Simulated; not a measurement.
# As3Ru2: what a guessed cell relaxes into, part 2 of 4

The task: take a trial cell of As3Ru2 to zero force and stress, then test the end with a random kick.

DFT PBE, scalar-relativistic, plane waves, PAW. The steps go on from the part before.

## (5) Final relaxation

The end of the coarse run is made exact in the group found at a tolerance of 0.06 Å and reduced to its primitive cell.

input.yaml

```yaml
crystal:
  lattice:
    - [4.6898604069, 0.0, 0.0]
    - [0.0, 4.6898604069, 0.0]
    - [0.0, 0.0, 4.6898604069]
  atoms:
    - { symbol: As, position: [0.5, 0.0, 0.0] }
    - { symbol: As, position: [0.0, 0.5, 0.0] }
    - { symbol: As, position: [0.0, 0.0, 0.5] }
    - { symbol: Ru, position: [0.5, 0.5, 0.5], spin: 1.39 }
    - { symbol: Ru, position: [0.0, 0.0, 0.0], spin: -0.17 }
basis:
  ecutwfc: 420
kpoints:
  mp_grid: { grid: [8, 8, 8] }
hamiltonian:
  xc: pbe
scf:
  occupations: { method: gaussian, width: 0.1 }
output:
  forces: true
  stress: true
  eigenvalues: true
  populations: true
  write_density: true
  write_potential: true
  elf: true
  volumetric_format: npy
magnetization:
  spin_polarized: true
relax:
  adjacent_minimum: "off"
  f_tol: 0.01
  max_steps: 80
  cell: { stress_tol: 0.05 }
```

Command:

```sh
dft run input.yaml --threads 1 --pin off --max-ram 2048MiB --backend cpu --events-out ev --progress --plain --runs-dir out
```

Output:

```text
Warning: RAYON_NUM_THREADS=1 ignored (pool sized by the plan → 1); use --threads N
Engine: dft, aarch64-unknown-linux-gnu
Pseudopotentials: kind: paw
Pseudopotential: As, paw, valence charge 15, recommended cutoff 420 eV (normal), As.paw
Pseudopotential: Ru, paw, valence charge 16, recommended cutoff 420 eV (normal), Ru.paw
Functional definition: PBE
  parameter kappa = 0.804
  parameter beta = 0.06672455060314922
  exchange = pbe_x(kappa = kappa, mu = beta*pi^2/3)
  correlation = pbe_c(beta = beta)
Crystal: 5 atoms, lattice volume = 103.152 Å³
Basis set: ecut = 420 eV, 2007 PW (Γ), exchange–correlation on 64×64×64 points (8 copies of the dense FFT grid, shifted against one another)
Bands: 48, of which v1, the nominal top of the filled ones, is band 39 counted from 1 (38 counted from 0)
Symmetry: 48 space group operations
Space group: Pm-3m (ITA 221), of the structure as read, at distance tolerance 4.7e-5 Å
Magnetic group: BNS 221.92 (UNI 1594), of the structure as read, at distance tolerance 4.7e-5 Å
k-points: 35 of 512
Non-local potential: As, projectors of the file, l = 0: 2, l = 1: 2, l = 2: 3, l = 3: 1
Non-local potential: Ru, projectors of the file, l = 0: 3, l = 1: 2, l = 2: 2, l = 3: 1
PAW form: soft (Blöchl's): semilocal exchange-correlation on the pseudo side does not see the compensation charge
PAW one-centre angular grid: As, 590 points (default); XC on 64 Gauss nodes
PAW one-centre angular grid: Ru, 590 points (default); XC on 64 Gauss nodes
Initial density: superposition of atomic densities (chi_scale 0.1, normalization cell)
Starting moments: Σ|m| = 1.56 μB on 2 of 5 sites
Initial wavefunctions: pseudopotential atomic-orbital guess
Functional: x = pbe(κ = 0.804, μ = 0.2195149727645171), c = pbe(β = 0.06672455060314922)
iter 1 solved again at ethr=2.95e-3 eV; its pass at ethr=3.10e-3 eV (dr2=2.27e0 eV) is discarded
SCF iter   1: F=—  HF=-26321.692490 eV  |F-HF|=—  |Δ(HF+E_count)|=         —  Δρ=2.52e-2 (↑2.52e-2 ↓2.36e-2)  dr2=2.29e0  dr2_m=1.07e-2  M=0.837 μB ∫|m|=1.706 μB  β_m=0.30  ethr=2.95e-3  ⟨swp⟩=1.0  Hψ=15488  notcnv=0
Mixer restart at iter 1: flushing history
preconditioner: auto → Kerker (q_TF=auto, 2.599 Å⁻¹)  [metal: Δε(μ)=0.012 eV  Ē_g=7.341 eV  σ=0.100 eV  W_gap=0.07  n_scr=26 (ndim 8)  ℏωp=20.4 eV  f_vac=0.000  D(μ)=5.48/eV (n_scr^D=56)]
spin=Collinear: Kerker preconditioning applied to the charge; magnetization (m = ρ↑ − ρ↓) channel mixes plain (no charge-response kernel on spin).
SCF iter   2: F=—  HF=-26320.843539 eV  |F-HF|=—  |Δ(HF+E_count)|=   8.49e-1  Δρ=1.58e-2 (↑1.58e-2 ↓1.43e-2)  dr2=7.81e-1  dr2_m=6.13e-3  M=0.791 μB ∫|m|=1.723 μB  β_m=0.48  ethr=2.95e-3  ⟨swp⟩=2.0  Hψ=4191  notcnv=0
SCF iter   3: F=—  HF=-26320.668025 eV  |F-HF|=—  |Δ(HF+E_count)|=   1.76e-1  Δρ=6.81e-3 (↑6.81e-3 ↓5.97e-3)  dr2=2.90e-1  dr2_m=1.13e-3  M=0.733 μB ∫|m|=1.719 μB  β_m=0.74  ethr=1.01e-3  ⟨swp⟩=2.0  Hψ=4898  notcnv=0  defer=123
SCF iter   4: F=—  HF=-26320.707525 eV  |F-HF|=—  |Δ(HF+E_count)|=         —  Δρ=5.93e-3 (↑4.46e-3 ↓5.93e-3)  dr2=2.85e-2  dr2_m=1.99e-2  M=0.525 μB ∫|m|=1.440 μB  β_m=0.74  ethr=3.77e-4  ⟨swp⟩=2.0  Hψ=5067  notcnv=0  defer=172
Mixer restart at iter 4: flushing history
SCF iter   5: F=—  HF=-26320.707190 eV  |F-HF|=—  |Δ(HF+E_count)|=   3.35e-4  Δρ=3.46e-3 (↑2.90e-3 ↓3.46e-3)  dr2=4.25e-3  dr2_m=8.84e-3  M=0.462 μB ∫|m|=1.321 μB  β_m=0.87  ethr=3.70e-5  ⟨swp⟩=2.0  Hψ=6605  notcnv=0  defer=172
SCF iter   6: F=—  HF=-26320.708959 eV  |F-HF|=—  |Δ(HF+E_count)|=   1.77e-3  Δρ=2.60e-3 (↑2.00e-3 ↓2.60e-3)  dr2=2.74e-3  dr2_m=4.76e-3  M=0.396 μB ∫|m|=1.179 μB  β_m=0.94  ethr=5.52e-6  ⟨swp⟩=2.0  Hψ=5454  notcnv=0  defer=172
SCF iter   7: F=—  HF=-26320.708328 eV  |F-HF|=—  |Δ(HF+E_count)|=   6.30e-4  Δρ=1.32e-3 (↑1.32e-3 ↓1.28e-3)  dr2=8.09e-4  dr2_m=1.51e-3  M=0.315 μB ∫|m|=0.977 μB  β_m=0.97  ethr=3.56e-6  ⟨swp⟩=2.1  Hψ=5720  notcnv=0  defer=173
SCF iter   8: F=—  HF=-26320.708415 eV  |F-HF|=—  |Δ(HF+E_count)|=   8.67e-5  Δρ=1.01e-3 (↑1.01e-3 ↓5.39e-4)  dr2=8.41e-4  dr2_m=4.83e-4  M=0.261 μB ∫|m|=0.825 μB  β_m=0.98  ethr=1.05e-6  ⟨swp⟩=2.0  Hψ=6218  notcnv=0  defer=173
SCF iter   9: F=—  HF=-26320.708958 eV  |F-HF|=—  |Δ(HF+E_count)|=   5.43e-4  Δρ=6.46e-4 (↑6.46e-4 ↓5.56e-4)  dr2=2.60e-4  dr2_m=3.09e-4  M=0.233 μB ∫|m|=0.743 μB  β_m=0.94  ethr=1.05e-6  ⟨swp⟩=2.0  Hψ=6015  notcnv=0  defer=173
SCF iter  10: F=—  HF=-26320.709356 eV  |F-HF|=—  |Δ(HF+E_count)|=   3.97e-4  Δρ=5.28e-4 (↑4.30e-4 ↓5.28e-4)  dr2=4.66e-5  dr2_m=2.13e-4  M=0.173 μB ∫|m|=0.576 μB  β_m=0.30  ethr=3.37e-7  ⟨swp⟩=2.0  Hψ=6041  notcnv=0  defer=173
SCF iter  11: F=—  HF=-26320.709456 eV  |F-HF|=—  |Δ(HF+E_count)|=   1.01e-4  Δρ=3.80e-4 (↑3.19e-4 ↓3.80e-4)  dr2=4.69e-5  dr2_m=1.05e-4  M=0.145 μB ∫|m|=0.490 μB  β_m=0.15  ethr=6.06e-8  ⟨swp⟩=2.1  Hψ=6066  notcnv=0  defer=173
SCF iter  12: F=—  HF=-26320.709594 eV  |F-HF|=—  |Δ(HF+E_count)|=   1.38e-4  Δρ=2.89e-4 (↑2.89e-4 ↓2.39e-4)  dr2=6.43e-5  dr2_m=5.23e-5  M=0.100 μB ∫|m|=0.347 μB  β_m=1.00  ethr=6.06e-8  ⟨swp⟩=2.6  Hψ=6245  notcnv=0  defer=173
SCF iter  13: F=-26320.709734 eV  HF=-26320.709747 eV  |F-HF|=1.25e-5  |Δ(HF+E_count)|=   1.53e-4  Δρ=7.28e-5 (↑7.28e-5 ↓6.05e-5)  dr2=2.37e-5  dr2_m=7.86e-7  M=0.015 μB ∫|m|=0.051 μB  β_m=1.00  ethr=6.06e-8  ⟨swp⟩=3.0  Hψ=8787  notcnv=0  defer=173
SCF iter  14: F=-26320.709736 eV  HF=-26320.709739 eV  |F-HF|=3.65e-6  |Δ(HF+E_count)|=   7.42e-6  Δρ=7.70e-5 (↑2.91e-5 ↓7.70e-5)  dr2=7.56e-6  dr2_m=2.44e-6  M=0.030 μB ∫|m|=0.102 μB  β_m=1.00  ethr=3.07e-8  ⟨swp⟩=2.0  Hψ=6351  notcnv=0  defer=173
SCF iter  15: F=-26320.709748 eV  HF=-26320.709748 eV  |F-HF|=3.85e-7  |Δ(HF+E_count)|=   8.89e-6  Δρ=2.47e-5 (↑2.47e-5 ↓8.99e-6)  dr2=1.12e-6  dr2_m=1.82e-7  M=0.009 μB ∫|m|=0.032 μB  β_m=0.97  ethr=9.82e-9  ⟨swp⟩=3.0  Hψ=6890  notcnv=0  defer=173
SCF iter  16: F=-26320.709748 eV  HF=-26320.709749 eV  |F-HF|=5.08e-7  |Δ(HF+E_count)|=   6.99e-7  Δρ=2.00e-5 (↑2.00e-5 ↓5.58e-6)  dr2=9.45e-7  dr2_m=1.12e-7  M=0.006 μB ∫|m|=0.020 μB  β_m=0.89  ethr=1.45e-9  ⟨swp⟩=2.0  Hψ=6058  notcnv=0  defer=173
SCF iter  17: F=-26320.709749 eV  HF=-26320.709749 eV  |F-HF|=4.05e-7  |Δ(HF+E_count)|=   1.59e-7  Δρ=1.39e-5 (↑1.39e-5 ↓8.63e-6)  dr2=1.03e-6  dr2_m=2.57e-8  M=0.002 μB ∫|m|=0.008 μB  β_m=0.95  ethr=1.23e-9  ⟨swp⟩=2.0  Hψ=6039  notcnv=0  defer=173
SCF iter  18: F=-26320.709749 eV  HF=-26320.709749 eV  |F-HF|=1.33e-7  |Δ(HF+E_count)|=   1.74e-7  Δρ=7.96e-6 (↑7.96e-6 ↓3.23e-6)  dr2=2.45e-7  dr2_m=1.26e-8  M=0.002 μB ∫|m|=0.009 μB  β_m=0.97  ethr=1.23e-9  ⟨swp⟩=2.0  Hψ=3610  notcnv=0  defer=173
SCF iter  19: F=-26320.709749 eV  HF=-26320.709749 eV  |F-HF|=7.45e-9  |Δ(HF+E_count)|=   6.04e-8  Δρ=2.99e-6 (↑1.01e-6 ↓2.99e-6)  dr2=2.64e-8  dr2_m=1.50e-9  M=0.001 μB ∫|m|=0.003 μB  β_m=0.99  ethr=3.18e-10  ⟨swp⟩=2.1  Hψ=6032  notcnv=0  defer=173
SCF iter  20: F=-26320.709749 eV  HF=-26320.709749 eV  |F-HF|=3.06e-10  |Δ(HF+E_count)|=   1.43e-8  Δρ=8.76e-7 (↑8.76e-7 ↓8.69e-7)  dr2=5.59e-10  dr2_m=6.42e-10  M=0.000 μB ∫|m|=0.002 μB  β_m=0.99  ethr=3.43e-11  ⟨swp⟩=2.1  Hψ=6042  notcnv=0  defer=173
SCF iter  21: F=-26320.709749 eV  HF=-26320.709749 eV  |F-HF|=5.75e-10  |Δ(HF+E_count)|=   2.06e-9  Δρ=2.85e-7 (↑2.00e-7 ↓2.85e-7)  dr2=6.32e-10  dr2_m=4.70e-12  M=-0.000 μB ∫|m|=0.000 μB  ethr=1.00e-12  ⟨swp⟩=9.3  Hψ=22336  notcnv=0
at 1 of the mixer's solves, the last at iteration 12, it left a direction of its history that read negative out of its fit and stepped the other way along it
WARN: the starting moments were not kept: the SCF closed with an absolute magnetisation of 3.4e-4 μB, where they sum to 1.56 μB in size (2 sites). That is at most 0.1 of that sum. Measured as dr2_m measures the in/out step, that magnetisation stands 2.1e-8 eV from none, at or under the dr2_threshold of 1.0e-7 eV: it is no larger than a step whose dr2_m would equal this threshold. The system may hold no moment; this SCF shows only that its start led to no more than that. To try another start: raise the starting moments (crystal.atoms[].spin, magnetization.per_species, magnetization.initial_magnetization, or on a non-collinear deck that types none of these the spinor_matrix: blocks that start its atoms; where the total moment is fixed, keep their sum and leave initial_magnetization as it is; typed ones take the place of any that the run laid by itself, positive ones on a crystal's lanthanoids without a Hubbard term where scf.initial_density.shell_occupations: [] is typed) or, if the notice of its spin-set hold's release reads "site moments contracting" or "site moments show no strong build", lengthen the hold (scf.mixing.spin_hold: { on: { confirm: 4 } }). Each may lead to a state that holds a moment. A second SCF, from the converged charge density, with the starting moments and any scf.initial_density.shell_occupations laid on it anew, would have followed, and was not run: the deck does not ask for one (magnetization.retry_lost_moments is false, the default). To let it run, set magnetization.retry_lost_moments: true and run the deck again, where that key's refused combinations let it; where memory then withholds it, that run's warning says so.
SCF 1 converged in 21 iterations: F = -26320.709749 eV  dr2 = 6.32e-10
relax step   1: F+E_penalty+E_count = -26320.70974933 eV  Δ(F+E_penalty+E_count) = +0.000e0 eV  max|allowed force component| = 2.947e-29 eV/Å  Δτ_max = 0.0000 Å  P = -0.298 GPa  Ω = 103.152 Å³  (21 SCF iters, dr2 threshold 1.00e-7 eV, accepted)
[... 23 lines left out ...]
relax step   2: F+E_penalty+E_count = -26320.71008730 eV  Δ(F+E_penalty+E_count) = -3.380e-4 eV  max|allowed force component| = 3.051e-29 eV/Å  Δτ_max = 0.0000 Å  P = +0.044 GPa  Ω = 102.816 Å³  energy of the carried Pulay correction = +7.026e-5 eV  (14 SCF iters, dr2 threshold 2.23e-7 eV, accepted)
[... 20 lines left out ...]
relax step   3: F+E_penalty+E_count = -26320.70999739 eV  Δ(F+E_penalty+E_count) = +8.992e-5 eV  max|allowed force component| = 1.533e-29 eV/Å  Δτ_max = 0.0000 Å  P = +0.045 GPa  Ω = 102.816 Å³  stress off target by 4.51e-2 GPa  SCF on the basis re-selected at this cell (its energy is not comparable with the rows above)  (13 SCF iters)
basis re-selected at this cell: Δ(F+E_penalty+E_count) = +8.992e-5 eV, ΔP = +0.001 GPa vs the last step (what re-selecting the basis moved, of the pressure what is left beyond the Pulay correction that the steps carried, after the strain that the cell walked since its last selection, with what the two solves' SCF thresholds leave and, on support functions, any second-order correction that the steps lacked; it is no measure of the basis error at this ecutwfc). This SCF's stress stands 4.51e-2 GPa from its target on what of the cell is left free (relax.cell.stress_tol is 5.00e-2 GPa) and its largest allowed force component is 1.53e-29 eV/Å (relax.f_tol is 1.00e-2 eV/Å): within both
SCF converged after 13 iterations
Magnetization: 0.0000 μB (38.5000 up, 38.5000 down)
Absolute magnetization: 0.0000 μB (∫|ρ↑−ρ↓|, with the PAW one-centre terms)
Spin contamination: 0.0000 ħ² per cell (⟨S²⟩ above its minimum at these occupations)
Per-site moments (μB) at R_I (Å): [(-4.027420929226374e-8, 0.9662312867667532), (-4.0274209676017946e-8, 0.9662312867667532), (-4.0274209464489546e-8, 0.9662312867667532), (7.726222434690214e-7, 1.3664573901347496), (-1.3915553674638014e-7, 0.9662312867667532)]
Free energy (F): -26320.709997 eV
Harris-Foulkes:  -26320.709997 eV  (|F-HF|=1.46e-11)
Internal energy: -26320.692049 eV  (E = F + TS)
E sigma→0 (E₀):  -26320.701023 eV
Entropy (-TS):   -0.017949 eV (-3.590 meV/atom)
Fermi energy:    12.185810 eV
--- Per-component energies (eV) ---
  E_band       = -1070.471991
  E_kinetic    = 1338.270601
  E_local      = -8931.234728  (includes V_loc(G=0)·N_el)
  E_nonlocal   = -1316.838651
  E_hartree    = 4149.806588
  E_xc         = -614.127954
  E_vxc        = -709.718706  (∫ρ·V_xc dr)
  E_paw        = -12429.526927  (= ΣΔE_a)
  E_vpaw       = 249.436544  (= ΣTr[D̂ρ^β])
  E_aug_tail   = -0.000323  (compensation charges beyond the density's cutoff)
  E_ewald      = -8517.040655
  E_smearing   = -0.017949  (= −TS)
  E_closure    = 0.000000  (closes the sum)
  Σ components = -26320.709997   (vs F -26320.709997, Δ=0.00e0)
--- Forces (eV/Å), atoms counted from 1 ---
  atom   1  As    -0.00000000    -0.00000000     0.00000000
  atom   2  As    -0.00000000    -0.00000000    -0.00000000
  atom   3  As    -0.00000000     0.00000000    -0.00000000
  atom   4  Ru    -0.00000000    -0.00000000     0.00000000
  atom   5  Ru    -0.00000000     0.00000000    -0.00000000
  max |Σ_I F_I| component: 1.80e-29 eV/Å
--- Stress (GPa, compression-positive) ---
        0.045073       0.000000       0.000000
        0.000000       0.045073       0.000000
        0.000000       0.000000       0.045073
  P = ⅓ Tr σ = 0.0451 GPa (0.451 kbar)
--- Band table (eV; the first three rows and the last of 70) ---
  k-point 0 ↑: bands = ["-60.6041", "-59.3037", "-30.7359", "-30.7359", "-30.7359", "-29.3266", "-29.3266", "-29.3266", "-24.0183", "-24.0183", "-24.0142", "-24.0142", "-24.0142", "-24.0094", "-23.9385", "-23.9385", "-23.9385", "-23.9338", "-23.9338", "-23.9334", "-23.9187", "-23.9187", "-23.9187", "-0.9053", "1.5491", "1.5491", "8.1754", "8.1754", "8.1754", "9.4944", "9.4944", "9.4944", "11.0957", "11.0957", "11.7647", "11.7647", "11.7647", "12.1033", "12.1033", "12.1033", "12.5053", "12.5053", "12.7506", "13.5054", "13.5054", "13.5054", "19.3099", "19.3099"]
[... 3 lines left out ...]
--- Relaxed structure (2 steps of the walk, 2 accepted, 1 SCFs on fresh bases) ---
  F+E_penalty+E_count = -26320.70999739 eV   max|allowed force component| = 1.533e-29 eV/Å   (the final SCF, on the basis selected at the relaxed cell)
  cell:  # Å, volume = 102.8162 Å³
    - [4.684757754020621, -3.1785367246234654e-35, -6.419766481290786e-35]
    - [-3.1785367246234654e-35, 4.684757754020621, 0.0]
    - [-6.419766481290786e-35, 0.0, 4.684757754020621]
  atoms:
    - { symbol: As, position: [0.5, -9.223769655620488e-38, -1.3367782109600623e-39] }
    - { symbol: As, position: [-2.1388451375351843e-37, 0.5, -1.336778210959492e-39] }
    - { symbol: As, position: [-2.138845137535191e-37, -8.555380550140744e-38, 0.5] }
    - { symbol: Ru, position: [0.5, 0.5, 0.5] }
    - { symbol: Ru, position: [1.2833070825211116e-36, 2.686924204028577e-37, -8.822736192332642e-38] }
--- Löwdin populations: 5 sites ---
  site symbol       q [e]    m [muB]
     0     As     14.9454    -0.0000
     1     As     14.9454    -0.0000
     2     As     14.9454    -0.0000
     3     Ru     15.9912     0.0000
     4     Ru     15.9596    -0.0000
  spilling = 0.002766 (of n_electrons = 77.000000)
```

It took 92 s on 1 thread of Arm Neoverse V2, shared host; peak memory 0.56 GiB.

Relaxation path:

```
step  energy from step 1 (eV/cell)  largest force component (eV/Å)  pressure (GPa)  volume (Å³)
   1                        0.0000                          0.0000           -0.30       103.15
   2                       -0.0003                          0.0000            0.04       102.82
   3                       -0.0002                          0.0000            0.05       102.82
```

Step 1 is the start. Step 3 repeats the geometry before it on a plane-wave basis chosen anew for that cell, so its energy need not be comparable with the rows above.

|  | before | after | change |
| --- | --- | --- | --- |
| a (Å) | 4.690 | 4.685 | -0.1 % |
| b (Å) | 4.690 | 4.685 | -0.1 % |
| c (Å) | 4.690 | 4.685 | -0.1 % |
| volume (Å³/atom) | 20.63 | 20.56 | -0.3 % |
| shortest distance (Å) | 2.345 | 2.342 | -0.1 % |
| space group (0.01 Å) | Pm-3m | Pm-3m | same |

Forces and stress were held to the start's 48 operations: a distortion of lower symmetry was not tested.

By site:

```csv
atom,Löwdin electrons
As1,14.95
As2,14.95
As3,14.95
Ru4,15.99
Ru5,15.96
```

The Löwdin counts miss 0.21 of the 77 electrons, which the atomic orbitals do not span, so they are no charges.

Density in a lattice plane of the grid's cell (edges 4.68 and 4.68 Å, at 0.000 of the third edge), which holds As and Ru.

Values in e/Å³, 12 rows by 12 columns:
```
 7.97  5.66  1.30  0.52  0.80  4.35 11.59  4.35  0.80  0.52  1.30  5.66
 2.02  1.30  0.49  0.30  0.38  0.65  0.97  0.65  0.38  0.30  0.49  1.30
 0.65  0.52  0.30  0.18  0.17  0.21  0.24  0.21  0.17  0.18  0.30  0.52
 1.20  0.80  0.38  0.17  0.10  0.09  0.09  0.09  0.10  0.17  0.38  0.80
11.59  4.35  0.65  0.21  0.09  0.06  0.05  0.06  0.09  0.21  0.65  4.35
33.84 11.59  0.97  0.24  0.09  0.05  0.05  0.05  0.09  0.24  0.97 11.59
11.59  4.35  0.65  0.21  0.09  0.06  0.05  0.06  0.09  0.21  0.65  4.35
 1.20  0.80  0.38  0.17  0.10  0.09  0.09  0.09  0.10  0.17  0.38  0.80
 0.65  0.52  0.30  0.18  0.17  0.21  0.24  0.21  0.17  0.18  0.30  0.52
 2.02  1.30  0.49  0.30  0.38  0.65  0.97  0.65  0.38  0.30  0.49  1.30
 7.97  5.66  1.30  0.52  0.80  4.35 11.59  4.35  0.80  0.52  1.30  5.66
10.13  7.97  2.02  0.65  1.20 11.59 33.84 11.59  1.20  0.65  2.02  7.97
```
Columns run along the first of these edges and rows up along the second, over one cell in 12 and 12 even steps from the bottom left corner. Atoms in the plane (fractional): As at (0.50, 1.00), As at (1.00, 0.50), Ru at (0.00, 1.00).

ELF in the same plane.

Ten even steps from '0' (0.10) to '9' (0.70):
```
469852489842224898425896
889742489974447998424798
666422468887778886422466
332222346777777764322223
444433223566666532233444
988764211233433211246788
999986420011111002468999
557887531000000013578875
224787641000000014678742
522687642000000024678622
224787641000000014678742
557887531000000013578875
999986420011111002468999
988764211233433211246788
444433223566666532233444
332222346777777764322223
666422468887778886422466
889742489974447998424798
469852489842224898425896
038852489732523798425883
```
Columns run along the first of these edges and rows up along the second, over one cell in 24 and 20 even steps from the bottom left corner. Atoms in the plane (fractional): As at (0.50, 1.00), As at (1.00, 0.50), Ru at (0.00, 1.00).

Both are smooth fields of the valence electrons: close to the nuclei they are not physical.

Outside the cores ELF peaks at 0.70 on the As–Ru line, 0.8 Å from As.

(Part 2 of 4 ends here.)
